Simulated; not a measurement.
# ScFeC2: the cost of one run

Computed with an electronic-structure code (DFT PBE, scalar-relativistic, plane waves, PAW, unless a step's input says otherwise).

2 further runs of the same task are left out: 2 that didn't finish.

## 1. The structure to begin with

Symmetry: P4/nmm, No. 129, tetragonal system. The conventional cell has a = 3.354 Å, b = 3.354 Å, c = 7.315 Å, α = 90.00°, β = 90.00°, γ = 90.00°. Around Sc (site symmetry 4mm) lie 5 C at 2.21 to 2.37 Å. Fe (site symmetry -4m2) has 4 C at 2.03 Å as nearest neighbours. C (site symmetry 4mm) is surrounded by 1 C at 1.41 Å and 4 Fe at 2.03 Å. Around C (site symmetry 4mm) lie 1 C at 1.41 Å.

Coordinates:

```
Sc Fe C
1.0
     3.35422    0.00000    0.00000
     0.00000    3.35422    0.00000
     0.00000    0.00000    7.31498
Sc Fe C
2 2 4
Direct
  0.00000 0.50000 0.65165
  0.50000 0.00000 0.34835
  0.00000 0.00000 0.00000
  0.50000 0.50000 0.00000
  0.00000 0.50000 0.15651
  0.50000 0.00000 0.84349
  0.00000 0.50000 0.34990
  0.50000 0.00000 0.65010
```

The structure comes from the Materials Project (structure only).

## 2. Reference: the cell as listed

Contents of input.yaml:

```yaml
crystal:
  lattice:
    - [3.354222, 0.0, 0.0]
    - [0.0, 3.354222, 0.0]
    - [0.0, 0.0, 7.314984]
  atoms:
    - { symbol: Sc, position: [0.0, 0.5, 0.651652] }
    - { symbol: Sc, position: [0.5, 0.0, 0.348348] }
    - { symbol: Fe, position: [0.0, 0.0, 0.0], spin: 4.0 }
    - { symbol: Fe, position: [0.5, 0.5, 0.0], spin: 4.0 }
    - { symbol: C, position: [0.0, 0.5, 0.15651] }
    - { symbol: C, position: [0.5, 0.0, 0.84349] }
    - { symbol: C, position: [0.0, 0.5, 0.349899] }
    - { symbol: C, position: [0.5, 0.0, 0.650101] }
basis:
  ecutwfc: 420
kpoints:
  mp_grid: { grid: [10, 10, 6] }
hamiltonian:
  xc: pbe
scf:
  occupations: { method: gaussian, width: 0.1 }
output:
  forces: true
  stress: true
  eigenvalues: true
  populations: true
magnetization:
  spin_polarized: true
```

Started as:

```
dft run input.yaml --threads 1 --pin off --max-ram 2560MiB --backend cpu --events-out ev --progress --plain --runs-dir out
```

Q: Estimate wall time and peak memory on 1 thread of an x86-64 CPU, shared host.

About 75 s, with a peak of 0.82 GiB.
